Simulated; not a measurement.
Task: a single point from an input written key by key of C2H6SSi, SMILES C=C([SiH3])S, with the Python package of the program (0.2.0). Give the script and its output. Settings: MP2, def2-SVP basis, multiplicity 1.

```
atom    x (Å)    y (Å)    z (Å)
   C  -0.6045   1.2376   0.0831
   C   0.1038   0.2252  -0.2651
  Si   0.0431  -1.3949   0.6249
   S   1.2842   0.3245  -1.6146
   H  -1.3441   1.2394   0.8908
   H  -0.6170   2.2381  -0.4734
   H   1.4368  -1.7050   1.2194
   H  -0.3020  -2.4807  -0.2748
   H  -0.8990  -1.3100   1.7989
   H   0.9815   1.5748  -1.9862
```

`deck_c2h6ssi.py`
```python
# -*- coding: utf-8 -*-
import dft as az

deck = {
    "crystal": {
        "periodic": [False, False, False],
        "atoms": [
            {"symbol": "C", "position_ang": [-0.6045, 1.2376, 0.0831]},
            {"symbol": "C", "position_ang": [0.1038, 0.2252, -0.2651]},
            {"symbol": "Si", "position_ang": [0.0431, -1.3949, 0.6249]},
            {"symbol": "S", "position_ang": [1.2842, 0.3245, -1.6146]},
            {"symbol": "H", "position_ang": [-1.3441, 1.2394, 0.8908]},
            {"symbol": "H", "position_ang": [-0.617, 2.2381, -0.4734]},
            {"symbol": "H", "position_ang": [1.4368, -1.705, 1.2194]},
            {"symbol": "H", "position_ang": [-0.302, -2.4807, -0.2748]},
            {"symbol": "H", "position_ang": [-0.899, -1.31, 1.7989]},
            {"symbol": "H", "position_ang": [0.9815, 1.5748, -1.9862]},
        ],
    },
    "basis": {"gaussian": {"orbitals": "def2-SVP"}},
    "correlation": {"method": "mp2"},
}
session = az.Session.from_dict(deck)
r = session.plan(threads=1).execute().report

print("reference energy %16.6f eV" % r["reference_energy_ev"])
print("total energy     %16.6f eV" % r["free_energy_ev"])
print("occupied orbitals outside the frozen core (up, down):", r["n_occupied"], " frozen:", r["n_frozen"], " virtual:", r["n_virtual"])
symbols = ["C", "C", "Si", "S", "H", "H", "H", "H", "H", "H"]
print("correlation energy", round(r["free_energy_ev"] - r["reference_energy_ev"], 5), "eV")
cluster = r["correlation"].get("coupled_cluster")
if cluster:
    print("cycles", cluster["cycles"], " T1 diagnostic", round(cluster["t1_diagnostic"], 4), " largest double", round(cluster["largest_double"], 4))
field = r["mean_field"]
print("<S^2> =", round(abs(field["state"]["spin_squared"]), 4), " all-electron relativity setting:", field["relativity"])
print("passes:", field["passes"])
if "symmetry" in field:
    print("occupied orbitals by irrep:", field["symmetry"]["occupied"])
```

`python deck_c2h6ssi.py` gives:
```text
reference energy    -20826.967485 eV
total energy        -20840.583460 eV
occupied orbitals outside the frozen core (up, down): [12, 12]  frozen: 12  virtual: [70, 70]
correlation energy -13.61598 eV
<S^2> = 0.0  all-electron relativity setting: none
passes: {'evaluations': 10, 'products': 33}
occupied orbitals by irrep: [{'A': 24}, {'A': 24}]
```

Notes:
- Total energies depend on the basis set; only differences at equal settings carry meaning.
- The geometry is a force-field or estimated start, not a minimum of this method, and the basis set is short of its limit.
- Run time: 2.3 s on 1 thread of Arm Neoverse N1, on a shared host, peak memory 0.2 GiB.
